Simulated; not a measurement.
# BaTiS3: from the listed structure to its properties, part 2 of 3

Aim: for BaTiS3, find the equilibrium cell.

DFT PBE, scalar-relativistic, plane waves, PAW. The steps go on from the part before.

### 3 The relaxation

input.yaml reads:

```yaml
crystal:
  lattice:
    - [11.671, 0.0, 0.0]
    - [-5.8355, 10.10738249, 0.0]
    - [0.0, 0.0, 5.833]
  atoms:
    - { symbol: Ba, position: [0.66577, 0.0, 0.2569] }
    - { symbol: Ba, position: [0.66577, 0.66577, 0.7569] }
    - { symbol: Ba, position: [0.0, 0.66577, 0.2569] }
    - { symbol: Ba, position: [0.33423, 0.0, 0.7569] }
    - { symbol: Ba, position: [0.33423, 0.33423, 0.2569] }
    - { symbol: Ba, position: [0.0, 0.33423, 0.7569] }
    - { symbol: Ti, position: [0.66666667, 0.33333333, 0.0668] }
    - { symbol: Ti, position: [0.33333333, 0.66666667, 0.5668] }
    - { symbol: Ti, position: [0.33333333, 0.66666667, 0.0668] }
    - { symbol: Ti, position: [0.66666667, 0.33333333, 0.5668] }
    - { symbol: Ti, position: [0.0, 0.0, 0.9287] }
    - { symbol: Ti, position: [0.0, 0.0, 0.4287] }
    - { symbol: S, position: [0.83416, 0.0, 0.7075] }
    - { symbol: S, position: [0.83416, 0.83416, 0.2075] }
    - { symbol: S, position: [0.0, 0.83416, 0.7075] }
    - { symbol: S, position: [0.16584, 0.0, 0.2075] }
    - { symbol: S, position: [0.16584, 0.16584, 0.7075] }
    - { symbol: S, position: [0.0, 0.16584, 0.2075] }
    - { symbol: S, position: [0.83207, 0.33219, 0.2919] }
    - { symbol: S, position: [0.49988, 0.83207, 0.7919] }
    - { symbol: S, position: [0.66781, 0.49988, 0.2919] }
    - { symbol: S, position: [0.16793, 0.66781, 0.7919] }
    - { symbol: S, position: [0.50012, 0.16793, 0.2919] }
    - { symbol: S, position: [0.33219, 0.50012, 0.7919] }
    - { symbol: S, position: [0.33219, 0.83207, 0.2919] }
    - { symbol: S, position: [0.83207, 0.49988, 0.7919] }
    - { symbol: S, position: [0.49988, 0.66781, 0.2919] }
    - { symbol: S, position: [0.66781, 0.16793, 0.7919] }
    - { symbol: S, position: [0.16793, 0.50012, 0.2919] }
    - { symbol: S, position: [0.50012, 0.33219, 0.7919] }
basis:
  ecutwfc: 420
kpoints:
  mp_grid: { grid: [6, 6, 6] }
hamiltonian:
  xc: pbe
scf:
  occupations: { method: gaussian, width: 0.1 }
output:
  forces: true
  stress: true
  eigenvalues: true
relax:
  adjacent_minimum: "off"
  f_tol: 0.005
  max_steps: 80
  cell: { stress_tol: 0.05 }
```

Run with:

```console
dft run input.yaml --threads 8 --pin off --max-ram 22528MiB --backend cpu --events-out ev --progress --plain --runs-dir out
```

What it wrote:

```text
Warning: RAYON_NUM_THREADS=8 ignored (pool sized by the plan → 8); use --threads N
Engine: dft, x86_64-unknown-linux-gnu
Pseudopotentials: kind: paw
Pseudopotential: Ba, paw, valence charge 10, recommended cutoff 420 eV (normal), Ba.paw
Pseudopotential: Ti, paw, valence charge 12, recommended cutoff 420 eV (normal), Ti.paw
Pseudopotential: S, paw, valence charge 6, recommended cutoff 420 eV (normal), S.paw
Functional definition: PBE
  parameter kappa = 0.804
  parameter beta = 0.06672455060314922
  exchange = pbe_x(kappa = kappa, mu = beta*pi^2/3)
  correlation = pbe_c(beta = beta)
Crystal: 30 atoms, lattice volume = 688.080 Å³
Basis set: ecut = 420 eV, 13489 PW (Γ), exchange–correlation on 160×160×80 points (8 copies of the dense FFT grid, shifted against one another)
Bands: 150, of which v1, the nominal top of the filled ones, is band 120 counted from 1 (119 counted from 0)
Symmetry: 12 space group operations
Space group: P63cm (ITA 185), of the structure as read, at distance tolerance 8.8e-5 Å
k-points: 28 of 216 (time reversal used)
Non-local potential: Ba, projectors of the file, l = 0: 3, l = 1: 2, l = 2: 2, l = 3: 2
Non-local potential: Ti, projectors of the file, l = 0: 3, l = 1: 2, l = 2: 3, l = 3: 1
Non-local potential: S, projectors of the file, l = 0: 2, l = 1: 2, l = 2: 2
PAW form: soft (Blöchl's): semilocal exchange-correlation on the pseudo side does not see the compensation charge
PAW one-centre angular grid: Ba, 194 points (default); XC on 64 Gauss nodes
PAW one-centre angular grid: Ti, 590 points (default); XC on 64 Gauss nodes
PAW one-centre angular grid: S, 110 points (default); XC on 64 Gauss nodes
Initial density: superposition of atomic densities (neutral atoms: chi_scale 0, normalization atom), corrected by the library's trained network
Initial wavefunctions: pseudopotential atomic-orbital guess
Functional: x = pbe(κ = 0.804, μ = 0.2195149727645171), c = pbe(β = 0.06672455060314922)
SCF iter   1: F=—  HF=-66983.107182 eV  |F-HF|=—  |Δ(HF+E_count)|=         —  Δρ=3.02e-3  dr2=4.59e-2  ethr=1.77e-3  ⟨swp⟩=8.3  Hψ=19720  notcnv=0  defer=2
preconditioner: auto → Kerker (q_TF=auto, 2.289 Å⁻¹)  [metal: Δε(μ)=0.071 eV  Ē_g=8.513 eV  σ=0.100 eV  W_gap=0.36  n_scr=142 (ndim 8)  ℏωp=19.0 eV  f_vac=0.000  D(μ)=0.38/eV (n_scr^D=0)]
SCF iter   2: F=—  HF=-66983.096293 eV  |F-HF|=—  |Δ(HF+E_count)|=   1.09e-2  Δρ=1.66e-3  dr2=2.16e-2  ethr=1.91e-5  ⟨swp⟩=2.0  Hψ=5482  notcnv=0  defer=4
SCF iter   3: F=—  HF=-66983.092523 eV  |F-HF|=—  |Δ(HF+E_count)|=   3.77e-3  Δρ=3.14e-4  dr2=1.02e-3  ethr=8.99e-6  ⟨swp⟩=2.1  Hψ=5717  notcnv=0  defer=4
SCF iter   4: F=—  HF=-66983.092390 eV  |F-HF|=—  |Δ(HF+E_count)|=   1.34e-4  Δρ=1.28e-4  dr2=2.42e-4  ethr=4.25e-7  ⟨swp⟩=2.3  Hψ=6527  notcnv=0  defer=4
SCF iter   5: F=—  HF=-66983.092372 eV  |F-HF|=—  |Δ(HF+E_count)|=   1.80e-5  Δρ=3.59e-5  dr2=3.12e-5  ethr=1.01e-7  ⟨swp⟩=2.1  Hψ=5688  notcnv=0  defer=4
SCF iter   6: F=—  HF=-66983.092332 eV  |F-HF|=—  |Δ(HF+E_count)|=   3.93e-5  Δρ=1.49e-5  dr2=8.09e-6  ethr=1.30e-8  ⟨swp⟩=2.1  Hψ=6093  notcnv=0  defer=4
SCF iter   7: F=—  HF=-66983.092331 eV  |F-HF|=—  |Δ(HF+E_count)|=   8.00e-7  Δρ=5.14e-6  dr2=2.07e-6  ethr=3.37e-9  ⟨swp⟩=2.5  Hψ=5990  notcnv=0  defer=4
SCF iter   8: F=—  HF=-66983.092331 eV  |F-HF|=—  |Δ(HF+E_count)|=   3.06e-7  Δρ=3.40e-6  dr2=4.09e-7  ethr=8.64e-10  ⟨swp⟩=2.5  Hψ=5380  notcnv=0  defer=4
SCF iter   9: F=-66983.092331 eV  HF=-66983.092331 eV  |F-HF|=1.51e-8  |Δ(HF+E_count)|=   6.39e-8  Δρ=1.17e-6  dr2=3.00e-8  ethr=4.17e-11  ⟨swp⟩=11.4  Hψ=21338  notcnv=0
SCF 1 converged in 9 iterations: F = -66983.092331 eV  dr2 = 3.00e-8
relax step   1: F+E_penalty+E_count = -66983.09233110 eV  Δ(F+E_penalty+E_count) = +0.000e0 eV  max|allowed force component| = 1.995e-1 eV/Å  Δτ_max = 0.0000 Å  P = +1.518 GPa  Ω = 688.080 Å³  (9 SCF iters, dr2 threshold 1.00e-7 eV, accepted)
[... from here on, the SCF cycles and remarks between the steps are left out ...]
relax step   2: F+E_penalty+E_count = -66983.19041532 eV  Δ(F+E_penalty+E_count) = -9.808e-2 eV  max|allowed force component| = 1.556e-1 eV/Å  Δτ_max = 0.0674 Å  P = -0.213 GPa  Ω = 711.308 Å³  energy of the carried Pulay correction = -7.659e-4 eV  (6 SCF iters, dr2 threshold 3.00e-6 eV, accepted)
relax step   3: F+E_penalty+E_count = -66983.22253624 eV  Δ(F+E_penalty+E_count) = -3.212e-2 eV  max|allowed force component| = 1.437e-1 eV/Å  Δτ_max = 0.0458 Å  P = -0.300 GPa  Ω = 709.452 Å³  energy of the carried Pulay correction = -7.056e-4 eV  (6 SCF iters, dr2 threshold 1.51e-6 eV, accepted)
relax step   4: F+E_penalty+E_count = -66983.25927673 eV  Δ(F+E_penalty+E_count) = -3.674e-2 eV  max|allowed force component| = 7.985e-2 eV/Å  Δτ_max = 0.1168 Å  P = -0.156 GPa  Ω = 709.457 Å³  energy of the carried Pulay correction = -7.058e-4 eV  (6 SCF iters, dr2 threshold 1.29e-6 eV, accepted)
relax step   5: F+E_penalty+E_count = -66983.26071469 eV  Δ(F+E_penalty+E_count) = -1.438e-3 eV  max|allowed force component| = 7.891e-2 eV/Å  Δτ_max = 0.0229 Å  P = +0.104 GPa  Ω = 709.101 Å³  energy of the carried Pulay correction = -6.942e-4 eV  (6 SCF iters, dr2 threshold 3.98e-7 eV, accepted)
relax step   6: F+E_penalty+E_count = -66983.26722757 eV  Δ(F+E_penalty+E_count) = -6.513e-3 eV  max|allowed force component| = 2.143e-2 eV/Å  Δτ_max = 0.0335 Å  P = -0.010 GPa  Ω = 711.871 Å³  energy of the carried Pulay correction = -7.841e-4 eV  (6 SCF iters, dr2 threshold 3.89e-7 eV, accepted)
relax step   7: F+E_penalty+E_count = -66983.26851566 eV  Δ(F+E_penalty+E_count) = -1.288e-3 eV  max|allowed force component| = 1.365e-2 eV/Å  Δτ_max = 0.0092 Å  P = +0.013 GPa  Ω = 711.760 Å³  energy of the carried Pulay correction = -7.806e-4 eV  (6 SCF iters, dr2 threshold 4.78e-8 eV, accepted)
relax step   8: F+E_penalty+E_count = -66983.26868090 eV  Δ(F+E_penalty+E_count) = -1.652e-4 eV  max|allowed force component| = 1.387e-2 eV/Å  Δτ_max = 0.0036 Å  P = -0.005 GPa  Ω = 712.161 Å³  energy of the carried Pulay correction = -7.935e-4 eV  (6 SCF iters, dr2 threshold 1.16e-8 eV, accepted)
relax step   9: F+E_penalty+E_count = -66983.26875776 eV  Δ(F+E_penalty+E_count) = -7.686e-5 eV  max|allowed force component| = 7.314e-4 eV/Å  Δτ_max = 0.0026 Å  P = -0.001 GPa  Ω = 712.084 Å³  energy of the carried Pulay correction = -7.910e-4 eV  (6 SCF iters, dr2 threshold 1.20e-8 eV, accepted)
relax step  10: F+E_penalty+E_count = -66983.26953384 eV  Δ(F+E_penalty+E_count) = -7.761e-4 eV  max|allowed force component| = 7.285e-4 eV/Å  Δτ_max = 0.0000 Å  P = -0.001 GPa  Ω = 712.084 Å³  stress off target by 1.10e-3 GPa  SCF on the basis re-selected at this cell (its energy is not comparable with the rows above)  (6 SCF iters)
basis re-selected at this cell: Δ(F+E_penalty+E_count) = -7.761e-4 eV, ΔP = +0.000 GPa vs the last step (what re-selecting the basis moved, of the pressure what is left beyond the Pulay correction that the steps carried, after the strain that the cell walked since its last selection, with what the two solves' SCF thresholds leave and, on support functions, any second-order correction that the steps lacked; it is no measure of the basis error at this ecutwfc). This SCF's stress stands 1.10e-3 GPa from its target on what of the cell is left free (relax.cell.stress_tol is 5.00e-2 GPa) and its largest allowed force component is 7.29e-4 eV/Å (relax.f_tol is 5.00e-3 eV/Å): within both
SCF converged after 6 iterations
Free energy (F): -66983.269534 eV
Harris-Foulkes:  -66983.269534 eV  (|F-HF|=1.46e-11)
Internal energy: -66983.269329 eV  (E = F + TS)
E sigma→0 (E₀):  -66983.269431 eV
Entropy (-TS):   -0.000205 eV (-0.007 meV/atom)
Fermi energy:    7.609897 eV
--- Per-component energies (eV) ---
  E_band       = -1531.156054
  E_kinetic    = 4570.217384
  E_local      = -12709.396178  (includes V_loc(G=0)·N_el)
  E_nonlocal   = 885.367878
  E_hartree    = 5087.803447
  E_xc         = -3355.599139
  E_vxc        = -3137.728471  (∫ρ·V_xc dr)
  E_paw        = -48437.102921  (= ΣΔE_a)
  E_vpaw       = -1315.224253  (= ΣTr[D̂ρ^β])
  E_aug_tail   = 0.000703  (compensation charges beyond the density's cutoff)
  E_ewald      = -13024.560504
  E_smearing   = -0.000205  (= −TS)
  E_closure    = 0.000000  (closes the sum)
  Σ components = -66983.269534   (vs F -66983.269534, Δ=0.00e0)
--- Forces (eV/Å), atoms counted from 1 ---
  atom   1  Ba     0.00072853     0.00000000     0.00011008
  atom   2  Ba     0.00036427     0.00063093     0.00011008
  atom   3  Ba    -0.00036427     0.00063093     0.00011008
  atom   4  Ba    -0.00072853    -0.00000000     0.00011008
  atom   5  Ba    -0.00036427    -0.00063093     0.00011008
  atom   6  Ba     0.00036427    -0.00063093     0.00011008
  atom   7  Ti     0.00000000    -0.00000000    -0.00023561
  atom   8  Ti    -0.00000000     0.00000000    -0.00023561
  atom   9  Ti     0.00000000     0.00000000    -0.00023561
  atom  10  Ti    -0.00000000    -0.00000000    -0.00023561
  atom  11  Ti    -0.00000000     0.00000000     0.00029970
  atom  12  Ti     0.00000000    -0.00000000     0.00029970
  atom  13  S      0.00061205    -0.00000000    -0.00002194
  atom  14  S      0.00030603     0.00053005    -0.00002194
  atom  15  S     -0.00030603     0.00053005    -0.00002194
  atom  16  S     -0.00061205     0.00000000    -0.00002194
  atom  17  S     -0.00030603    -0.00053005    -0.00002194
  atom  18  S      0.00030603    -0.00053005    -0.00002194
  atom  19  S     -0.00001393    -0.00017935    -0.00001536
  atom  20  S      0.00014836    -0.00010174    -0.00001536
  atom  21  S      0.00016229     0.00007761    -0.00001536
  atom  22  S      0.00001393     0.00017935    -0.00001536
  atom  23  S     -0.00014836     0.00010174    -0.00001536
  atom  24  S     -0.00016229    -0.00007761    -0.00001536
  atom  25  S     -0.00014836    -0.00010174    -0.00001536
  atom  26  S     -0.00016229     0.00007761    -0.00001536
  atom  27  S     -0.00001393     0.00017935    -0.00001536
  atom  28  S      0.00014836     0.00010174    -0.00001536
  atom  29  S      0.00016229    -0.00007761    -0.00001536
  atom  30  S      0.00001393    -0.00017935    -0.00001536
  max |Σ_I F_I| component: 1.43e-6 eV/Å
--- Stress (GPa, compression-positive) ---
       -0.001096      -0.000000      -0.000000
        0.000000      -0.001096      -0.000000
       -0.000000      -0.000000      -0.000346
  P = ⅓ Tr σ = -0.0008 GPa (-0.008 kbar)
--- Band table (eV; the first three rows and the last of 28) ---
  k-point 0: bands = ["-49.8056", "-49.8056", "-49.7724", "-49.7724", "-49.7592", "-49.7260", "-26.1825", "-26.1825", "-26.1327", "-26.0653", "-26.0653", "-26.0653", "-26.0653", "-26.0221", "-26.0221", "-26.0221", "-26.0221", "-26.0199", "-26.0199", "-25.9766", "-25.9766", "-25.8684", "-25.8684", "-25.8177", "-19.5372", "-19.5296", "-19.5296", "-19.5291", "-19.5291", "-19.5223", "-5.6703", "-5.6520", "-5.2429", "-5.1471", "-5.1471", "-5.1290", "-5.1290", "-5.0065", "-4.9675", "-4.9675", "-4.9517", "-4.9517", "-4.8000", "-4.8000", "-4.7895", "-4.7895", "-4.7525", "-4.7273", "-4.7160", "-4.1268", "-4.0187", "-4.0099", "-3.9739", "-3.9739", "-3.9323", "-3.9323", "-3.8171", "-3.8171", "-3.7724", "-3.7724", "-3.7674", "-3.6819", "-3.6819", "-3.6275", "-3.6275", "-3.6269", "2.7535", "3.2559", "3.2784", "3.4560", "3.7443", "3.8022", "3.8133", "3.8133", "3.8208", "3.8208", "3.9582", "4.0537", "4.0537", "4.5983", "4.5983", "4.6466", "4.6466", "4.7210", "4.7210", "4.7929", "4.7929", "4.8953", "4.8953", "4.9611", "4.9611", "5.0721", "5.0738", "5.1313", "5.1313", "5.1751", "5.1751", "5.2442", "5.2442", "5.4458", "5.5505", "5.5957", "5.5957", "5.6615", "5.6615", "5.8313", "5.8313", "6.1817", "6.1817", "6.2417", "6.2417", "6.5865", "6.6265", "6.7391", "6.7761", "6.8124", "6.9638", "7.3856", "7.3856", "7.4396", "7.7258", "8.1950", "8.2804", "8.7663", "8.7663", "8.8134", "8.8134", "8.8869", "8.8869", "8.9247", "8.9247", "9.2827", "9.2827", "9.3344", "9.3344", "10.1093", "10.1093", "10.2253", "10.2621", "10.3254", "10.3254", "10.3505", "10.3505", "10.3600", "11.1534", "11.1534", "11.1812", "11.1812", "11.3631", "11.6063"]
[... 3 lines left out ...]
--- Relaxed structure (9 steps of the walk, 9 accepted, 1 SCFs on fresh bases) ---
  F+E_penalty+E_count = -66983.26953384 eV   max|allowed force component| = 7.285e-4 eV/Å   (the final SCF, on the basis selected at the relaxed cell)
  cell:  # Å, volume = 712.0840 Å³
    - [11.777253377922097, 0.0, -3.394749314057997e-34]
    - [-5.888626688961049, 10.199400612086627, 1.6973746570289984e-34]
    - [-1.696647480637322e-34, 2.2142282772042315e-88, 5.928059801673982]
  atoms:
    - { symbol: Ba, position: [0.6646430064382693, -3.7231054078649015e-20, 0.25274943303269837] }
    - { symbol: Ba, position: [0.6646430064382693, 0.6646430064382695, 0.7527494330326981] }
    - { symbol: Ba, position: [5.551115123125783e-17, 0.6646430064382695, 0.25274943303269837] }
    - { symbol: Ba, position: [0.3353569935617308, -3.723105407864902e-20, 0.7527494330326981] }
    - { symbol: Ba, position: [0.3353569935617309, 0.33535699356173093, 0.25274943303269837] }
    - { symbol: Ba, position: [5.551115123125783e-17, 0.33535699356173093, 0.7527494330326981] }
    - { symbol: Ti, position: [0.6666666666666669, 0.3333333333333334, 0.09613345312434486] }
    - { symbol: Ti, position: [0.3333333333333334, 0.6666666666666669, 0.5961334531243448] }
    - { symbol: Ti, position: [0.3333333333333334, 0.6666666666666669, 0.09613345312434486] }
    - { symbol: Ti, position: [0.6666666666666669, 0.3333333333333334, 0.5961334531243448] }
    - { symbol: Ti, position: [-5.2426204414589845e-20, -3.723105407864889e-20, 0.8844530722909921] }
    - { symbol: Ti, position: [-5.2426204414591704e-20, -3.723105407864902e-20, 0.3844530722909921] }
    - { symbol: S, position: [0.8349888087082501, -3.723105407864902e-20, 0.6673496953751065] }
    - { symbol: S, position: [0.8349888087082504, 0.8349888087082507, 0.1673496953751065] }
    - { symbol: S, position: [2.7755575615628914e-16, 0.8349888087082507, 0.6673496953751065] }
    - { symbol: S, position: [0.16501119129175, -3.723105407864902e-20, 0.1673496953751065] }
    - { symbol: S, position: [0.16501119129175001, 0.16501119129175004, 0.6673496953751065] }
    - { symbol: S, position: [2.7755575615628914e-17, 0.16501119129175004, 0.1673496953751065] }
    - { symbol: S, position: [0.8300480882733638, 0.3293905681284251, 0.3116471060394839] }
    - { symbol: S, position: [0.5006575201449389, 0.830048088273364, 0.8116471060394842] }
    - { symbol: S, position: [0.6706094318715751, 0.5006575201449389, 0.3116471060394839] }
    - { symbol: S, position: [0.1699519117266363, 0.6706094318715752, 0.8116471060394842] }
    - { symbol: S, position: [0.4993424798550614, 0.1699519117266362, 0.3116471060394839] }
    - { symbol: S, position: [0.32939056812842515, 0.4993424798550614, 0.8116471060394842] }
    - { symbol: S, position: [0.32939056812842515, 0.830048088273364, 0.3116471060394839] }
    - { symbol: S, position: [0.8300480882733638, 0.5006575201449389, 0.8116471060394842] }
    - { symbol: S, position: [0.5006575201449389, 0.6706094318715752, 0.3116471060394839] }
    - { symbol: S, position: [0.6706094318715751, 0.1699519117266362, 0.8116471060394842] }
    - { symbol: S, position: [0.16995191172663626, 0.4993424798550614, 0.3116471060394839] }
    - { symbol: S, position: [0.4993424798550613, 0.3293905681284251, 0.8116471060394842] }
```

It took 9.8 min on 8 threads of AMD EPYC 7R43 (Zen 3), shared host; peak memory 5.2 GiB.

Relaxation path:

```csv
step,E - E(step 1) (eV/cell),largest force component (eV/Å),pressure (GPa),volume (Å³)
1,0.0000,0.1995,1.52,688.08
2,-0.0981,0.1556,-0.21,711.31
3,-0.1302,0.1437,-0.30,709.45
4,-0.1669,0.0798,-0.16,709.46
5,-0.1684,0.0789,0.10,709.10
6,-0.1749,0.0214,-0.01,711.87
7,-0.1762,0.0136,0.01,711.76
8,-0.1763,0.0139,-0.01,712.16
9,-0.1764,0.0007,0.00,712.08
10,-0.1772,0.0007,0.00,712.08
```

Step 1 is the start. Step 10 repeats the geometry before it on a plane-wave basis chosen anew for that cell, so its energy need not be comparable with the rows above.

|  | before | after | change |
| --- | --- | --- | --- |
| a (Å) | 11.671 | 11.777 | +0.9 % |
| b (Å) | 11.671 | 11.777 | +0.9 % |
| c (Å) | 5.833 | 5.928 | +1.6 % |
| volume (Å³/atom) | 22.94 | 23.74 | +3.5 % |
| shortest distance (Å) | 2.326 | 2.329 | +0.1 % |
| space group (0.01 Å) | P6_3cm | P6_3cm | same |

The run keeps the 12 symmetry operations of the start, so it could not have lowered the symmetry.

[end of part 2 of 3]
